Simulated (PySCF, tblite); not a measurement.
# C₃H₆BNO₂: geometry, infrared bands and NMR shifts

Wanted: the infrared bands and NMR shifts of C₃H₆BNO₂ (`COB1N=CCO1`), by calculation.

Computed with tblite 0.8.0 and PySCF 2.14.0, with density-fitted response routines of our own, on a single molecule in the gas phase. Atoms count from 0, in the outputs and in this text.

### 1 The molecule as given

13 atoms, charge 0, multiplicity 1; geometry from: force field or distance geometry start.

Bonds of the start (Å): C0–O1 1.41, O1–B2 1.45, B2–N3 1.49, N3–C4 1.27, C4–C5 1.51, C5–O6 1.42, O6–B2 1.47, C0–H7 1.11, C0–H8 1.12, C0–H9 1.11, C4–H10 1.08, C5–H11 1.11, C5–H12 1.10.

### 2 Optimising the geometry with GFN2-xTB

The job: settings as JSON, then the geometry in Å.

```
{"job": {"kind": "relax", "xc": "GFN2-xTB", "basis": "xTB"}, "charge": 0, "multiplicity": 1}
C      2.516500     0.043300    -0.309700
O      1.492300    -0.657700     0.357500
B      0.203600    -0.111000    -0.029700
N     -0.570500     0.781600     0.875500
C     -1.784400     0.600600     0.553600
C     -1.967900    -0.406100    -0.554500
O     -0.675900    -0.810200    -0.978800
H      3.496100    -0.368000    -0.002800
H      2.517100     1.122100    -0.027200
H      2.421900    -0.075700    -1.409800
H     -2.604000     1.109900     1.043200
H     -2.535000    -1.285100    -0.171900
H     -2.514200     0.056800    -1.392000
```

Run with:

```sh
$ OMP_NUM_THREADS=1 python probes_run.py task.json out
```

One launch serves the whole session: the jobs run in the order shown.

Log:

```text
step      E/eV     max force
  0    -593.02868    3.055
  1    -593.33186    1.676
  2    -593.46886    1.040
  3    -593.49705    0.602
  4    -593.52307    0.419
  5    -593.54630    0.411
  6    -593.56656    0.410
  7    -593.58323    0.338
  8    -593.59768    0.328
  9    -593.60886    0.280
 10    -593.61803    0.234
 11    -593.62666    0.230
 12    -593.63518    0.225
 13    -593.64203    0.179
 14    -593.64673    0.194
 15    -593.65090    0.187
 16    -593.65657    0.242
 17    -593.66386    0.298
 18    -593.67124    0.279
 19    -593.67833    0.238
 20    -593.68619    0.260
 21    -593.69809    0.342
 22    -593.71687    0.466
 23    -593.73728    0.552
 24    -593.76026    0.525
 25    -593.78800    0.484
 26    -593.80241    0.872
 27    -593.83595    0.477
 28    -593.86257    0.348
 29    -593.89640    0.342
 30    -593.91802    0.367
 31    -593.93485    0.341
 32    -593.95272    0.393
 33    -593.96874    0.614
 34    -593.98768    0.484
 35    -594.00425    0.349
 36    -594.01181    0.399
 37    -594.02525    0.478
 38    -594.03187    0.225
 39    -594.03709    0.126
 40    -594.03916    0.132
 41    -594.04162    0.127
 42    -594.04350    0.116
 43    -594.04505    0.103
 44    -594.04614    0.072
 45    -594.04702    0.058
 46    -594.04763    0.057
 47    -594.04805    0.048
 48    -594.04840    0.046
 49    -594.04877    0.054
 50    -594.04914    0.052
 51    -594.04950    0.060
 52    -594.04988    0.059
 53    -594.05031    0.057
 54    -594.05084    0.069
 55    -594.05152    0.078
 56    -594.05239    0.077
 57    -594.05329    0.071
 58    -594.05392    0.048
 59    -594.05416    0.025
 60    -594.05423    0.018
 61    -594.05427    0.015
 62    -594.05429    0.012
 63    -594.05431    0.008
```

Along the way: (not every step is listed)

| step | energy from step 0 (eV) | largest force (eV/Å) |
| --- | --- | --- |
| 0 | 0.0000 | 3.0550 |
| 1 | -0.3032 | 1.6764 |
| 2 | -0.4402 | 1.0404 |
| 3 | -0.4684 | 0.6017 |
| 4 | -0.4944 | 0.4187 |
| 5 | -0.5176 | 0.4111 |
| 6 | -0.5379 | 0.4104 |
| 7 | -0.5545 | 0.3381 |
| 8 | -0.5690 | 0.3279 |
| 13 | -0.6133 | 0.1787 |
| 18 | -0.6426 | 0.2790 |
| 23 | -0.7086 | 0.5517 |
| 28 | -0.8339 | 0.3482 |
| 33 | -0.9401 | 0.6142 |
| 38 | -1.0032 | 0.2248 |
| 43 | -1.0164 | 0.1028 |
| 48 | -1.0197 | 0.0461 |
| 53 | -1.0216 | 0.0565 |
| 58 | -1.0252 | 0.0484 |
| 59 | -1.0255 | 0.0251 |
| 60 | -1.0255 | 0.0181 |
| 61 | -1.0256 | 0.0146 |
| 62 | -1.0256 | 0.0117 |
| 63 | -1.0256 | 0.0084 |

Close pairs (by a distance rule), those that changed most:

| bond | before (Å) | after (Å) | change (Å) |
| --- | --- | --- | --- |
| O1–B2 | 1.452 | 1.331 | -0.122 |
| B2–O6 | 1.471 | 1.377 | -0.094 |
| C0–H8 | 1.115 | 1.091 | -0.024 |
| C0–H9 | 1.111 | 1.092 | -0.018 |
| C5–H11 | 1.114 | 1.096 | -0.018 |
| C0–H7 | 1.106 | 1.092 | -0.014 |
| C5–O6 | 1.419 | 1.407 | -0.012 |
| B2–N3 | 1.488 | 1.499 | +0.011 |

The next job starts from the end point, and lists it.

### 3 Harmonic vibrations with GFN2-xTB

The job: settings as JSON, then the geometry in Å.

```
{"job": {"kind": "ir", "xc": "GFN2-xTB", "basis": "xTB"}, "charge": 0, "multiplicity": 1}
C      2.520043     0.134425    -0.237577
O      1.424421    -0.630414    -0.693542
B      0.163404    -0.327187    -0.396007
N     -0.341714     0.813738     0.435284
C     -1.595604     0.685277     0.431114
C     -2.086725    -0.499448    -0.362692
O     -0.899026    -1.077857    -0.847095
H      3.172722    -0.516471     0.348065
H      2.189234     0.974850     0.374240
H      3.066765     0.503413    -1.107952
H     -2.262548     1.358993     0.948385
H     -2.628461    -1.219010     0.261010
H     -2.726899    -0.199822    -1.199695
```

Log:

```text
mode    cm-1     km/mol
  1      93.6      0.79
  2     136.5     11.40
  3     171.1      7.54
  4     205.2      0.22
  5     341.4      6.02
  6     425.1      6.08
  7     566.6      1.99
  8     604.2     86.47
  9     756.4     27.23
 10     776.5      1.48
 11     837.9      5.41
 12     939.6      4.71
 13     961.9      0.35
 14    1032.3     81.38
 15    1039.7    175.25
 16    1105.9     20.65
 17    1119.0      1.90
 18    1133.5      0.92
 19    1147.1     34.95
 20    1210.9     45.81
 21    1228.2      7.82
 22    1362.8    463.79
 23    1415.2     12.13
 24    1420.4    304.85
 25    1465.7      5.15
 26    1468.3     22.14
 27    1685.0    178.87
 28    2902.5     19.53
 29    2924.5     26.43
 30    2962.6     25.43
 31    2971.8     29.43
 32    2983.2     17.91
 33    3062.6     37.43
```

Which atoms move in the most intense modes:

| cm⁻¹ | km/mol | atoms |
| --- | --- | --- |
| 604 | 86.5 | B2 59 %, N3 18 % |
| 1032 | 81.4 | B2 26 %, O6 26 %, C5 19 % |
| 1040 | 175.2 | B2 32 %, C0 21 %, O1 21 % |
| 1211 | 45.8 | H10 64 %, C4 16 %, N3 11 % |
| 1363 | 463.8 | B2 38 %, H8 16 %, O1 14 %, C0 10 % |
| 1420 | 304.9 | B2 25 %, H8 18 %, H7 15 %, H9 15 % |
| 1685 | 178.9 | C4 52 %, N3 45 % |
| 3063 | 37.4 | H10 92 % |

### 4 NMR shieldings: PBE0/pcSseg-1

Settings changed since step 3:

```diff
@@ -1,2 +1,2 @@
-{"job": {"kind": "ir", "xc": "GFN2-xTB", "basis": "xTB"}, "charge": 0, "multiplicity": 1}
+{"job": {"kind": "nmr", "xc": "PBE0", "basis": "pcSseg-1"}, "charge": 0, "multiplicity": 1}
 C      2.520043     0.134425    -0.237577
```

Level: GIAO PBE0/pcSseg-1 NMR shielding, non-relativistic, gas phase.

Log:

```text
coarse grid: 11304 points
cycle   1  E = -347.4495278855  dE =  1.193e+00  |g| = 8.127e-01  |ddm| = 3.145e+00
cycle   2  E = -347.2548433215  dE =  1.947e-01  |g| = 1.298e+00  |ddm| = 1.462e+00
cycle   3  E = -347.5728343218  dE = -3.180e-01  |g| = 1.106e-01  |ddm| = 9.832e-01
cycle   4  E = -347.5748036861  dE = -1.969e-03  |g| = 6.659e-02  |ddm| = 1.093e-01
cycle   5  E = -347.5756950736  dE = -8.914e-04  |g| = 1.778e-02  |ddm| = 5.308e-02
cycle   6  E = -347.5757597858  dE = -6.471e-05  |g| = 3.892e-03  |ddm| = 1.516e-02
cycle   7  E = -347.5757628784  dE = -3.093e-06  |g| = 4.340e-04  |ddm| = 3.184e-03
final grid: 110472 points
cycle   8  E = -347.6342335288  dE = -2.885e-05  |g| = 1.216e-02  |ddm| = 2.067e-02
cycle   9  E = -347.6342022614  dE =  3.127e-05  |g| = 1.807e-02  |ddm| = 1.656e-02
cycle  10  E = -347.6342606284  dE = -5.837e-05  |g| = 1.328e-03  |ddm| = 1.040e-02
cycle  11  E = -347.6342610066  dE = -3.782e-07  |g| = 2.895e-04  |ddm| = 1.070e-03
cycle  12  E = -347.6342610185  dE = -1.190e-08  |g| = 1.730e-04  |ddm| = 3.310e-04
cycle  13  E = -347.6342610250  dE = -6.474e-09  |g| = 2.882e-05  |ddm| = 1.358e-04
cycle  14  E = -347.6342610251  dE = -1.559e-10  |g| = 7.624e-06  |ddm| = 2.239e-05
converged SCF energy = -347.6342610251

GIAO shielding tensors (ppm)
atom      isotropic    diamagn.    paramagn.     s11        s22        s33       span
  0 C      129.381     244.253    -114.872    101.554    103.125    183.465     81.911
  1 O      252.891     393.711    -140.820    113.291    293.282    352.100    238.809
  2 B       71.727     200.072    -128.344     51.736     62.023    101.423     49.687
  3 N     -112.330     329.448    -441.778   -459.501   -161.050    283.562    743.063
  4 C       -6.526     255.793    -262.319   -123.110     -8.485    112.016    235.125
  5 C      105.082     251.497    -146.415     79.931     94.250    141.064     61.133
  6 O      212.249     395.481    -183.231     67.543    269.499    299.706    232.162
  7 H       27.552      28.059      -0.508     23.607     25.558     33.489      9.882
  8 H       26.441      29.718      -3.277     22.273     25.995     31.053      8.780
  9 H       27.552      27.819      -0.266     23.607     25.558     33.492      9.886
 10 H       22.682      30.468      -7.786     21.000     22.673     24.373      3.373
 11 H       27.033      29.084      -2.051     23.194     25.756     32.149      8.956
 12 H       27.032      28.796      -1.764     23.189     25.753     32.153      8.964
```

It took 32 s on 1 thread of Arm Neoverse N1, shared host; peak memory 0.7 GiB.

Shifts follow as δ = σ(reference) − σ, with reference shieldings (ppm) from runs at the same level and on the same kind of geometry: ¹H TMS 31.72, ¹³C TMS 186.9, ¹⁵N NH3 267.7, ¹⁷O H2O 336.1, ¹¹B BF3·OEt2 100.1. The references are single molecules in the gas phase, so shifts against H2O, NH3, PH3, H3PO4 or CFCl3 are not on the usual liquid scales and can be off by tens of ppm. Atoms listed in one row are averaged.

| atoms | environment | σ (ppm) | δ (ppm) | δ scaled to CDCl3 |
| --- | --- | --- | --- | --- |
| C4 | C=N carbon | -6.5 | 193.5 | 186.9 |
| C5 | sp3 CH2 bonded to O | 105.1 | 81.8 | 78.0 |
| C0 | methyl carbon bonded to O | 129.4 | 57.5 | 54.2 |
| H10 | hydrogen on a C=N carbon | 22.68 | 9.04 | 8.62 |
| H11, H12 | hydrogen on an sp3 CH2 bonded to O | 27.03 | 4.68 | 4.52 |
| H7, H8, H9 | hydrogen on a methyl carbon bonded to O | 27.18 | 4.54 | 4.38 |
| O6 | oxygen bonded to C, B, in a 5-membered ring | 212.2 | 123.8 | – |
| O1 | oxygen bonded to C, B | 252.9 | 83.2 | – |
| B2 | boron bonded to N, 2 O, in a 5-membered ring | 71.7 | 28.3 | – |
| N3 | imine nitrogen | -112.3 | 380.1 | – |

The scaled column applies a straight-line fit of computed shieldings to shifts measured in CDCl3 (root-mean-square error 0.16 ppm for H, 1.9 ppm for C).

Charges from the same density, by scheme (e):

| atoms | Mulliken | IAO | Hirshfeld | ESP fit |
| --- | --- | --- | --- | --- |
| C0 | -0.03 | -0.20 | -0.02 | 0.14 |
| O1 | -0.48 | -0.38 | -0.18 | -0.61 |
| B2 | 0.58 | 0.53 | 0.26 | 1.11 |
| N3 | -0.44 | -0.41 | -0.24 | -0.66 |
| C4 | 0.01 | 0.05 | 0.06 | 0.18 |
| C5 | 0.07 | -0.10 | 0.00 | 0.06 |
| O6 | -0.47 | -0.41 | -0.19 | -0.58 |

Mayer bond orders: C0–O1 0.87, O1–B2 1.24, B2–N3 1.01, N3–C4 1.90, C4–C5 1.02, C5–O6 0.92, O6–B2 1.15.

Ring of atoms B2, N3, C4, C5, O6: NICS(0) -3.0, NICS(1) -4.9, NICS(1)zz -9.1 ppm (means of both faces).

### 5 Summary of results

| quantity | value |
| --- | --- |
| strongest single infrared mode (GFN2-xTB) | 1363 cm⁻¹, 464 km/mol |
| zero-point energy (GFN2-xTB) | 60.7 kcal/mol |
| ¹³C shifts against TMS (PBE0/pcSseg-1) | 193.5, 81.8, 57.5 ppm |
| ¹H shifts against TMS (PBE0/pcSseg-1, means over atoms taken as alike) | 9.04, 4.68, 4.54 ppm |
| ¹⁷O shifts against H2O (PBE0/pcSseg-1) | 123.8, 83.2 ppm |
| ¹¹B shifts against BF3·OEt2 (PBE0/pcSseg-1) | 28.3 ppm |
| ¹⁵N shifts against NH3 (PBE0/pcSseg-1) | 380.1 ppm |

Relaxing lowered the energy by 1.026 eV in 63 steps; the close pair that moved most is O1–B2, from 1.452 to 1.331 Å. No mode is imaginary among the 33: a minimum at this level. The strongest single mode, at 1363 cm⁻¹, is spread over several atoms, B2, H8, O1, C0 among them. Unscaled tight-binding wavenumbers are off by several per cent, some by more. Its intensities can rank the bands wrongly. At PBE0/pcSseg-1: The widest tensor belongs to N3: span 743 ppm, with a paramagnetic part of -442 ppm.
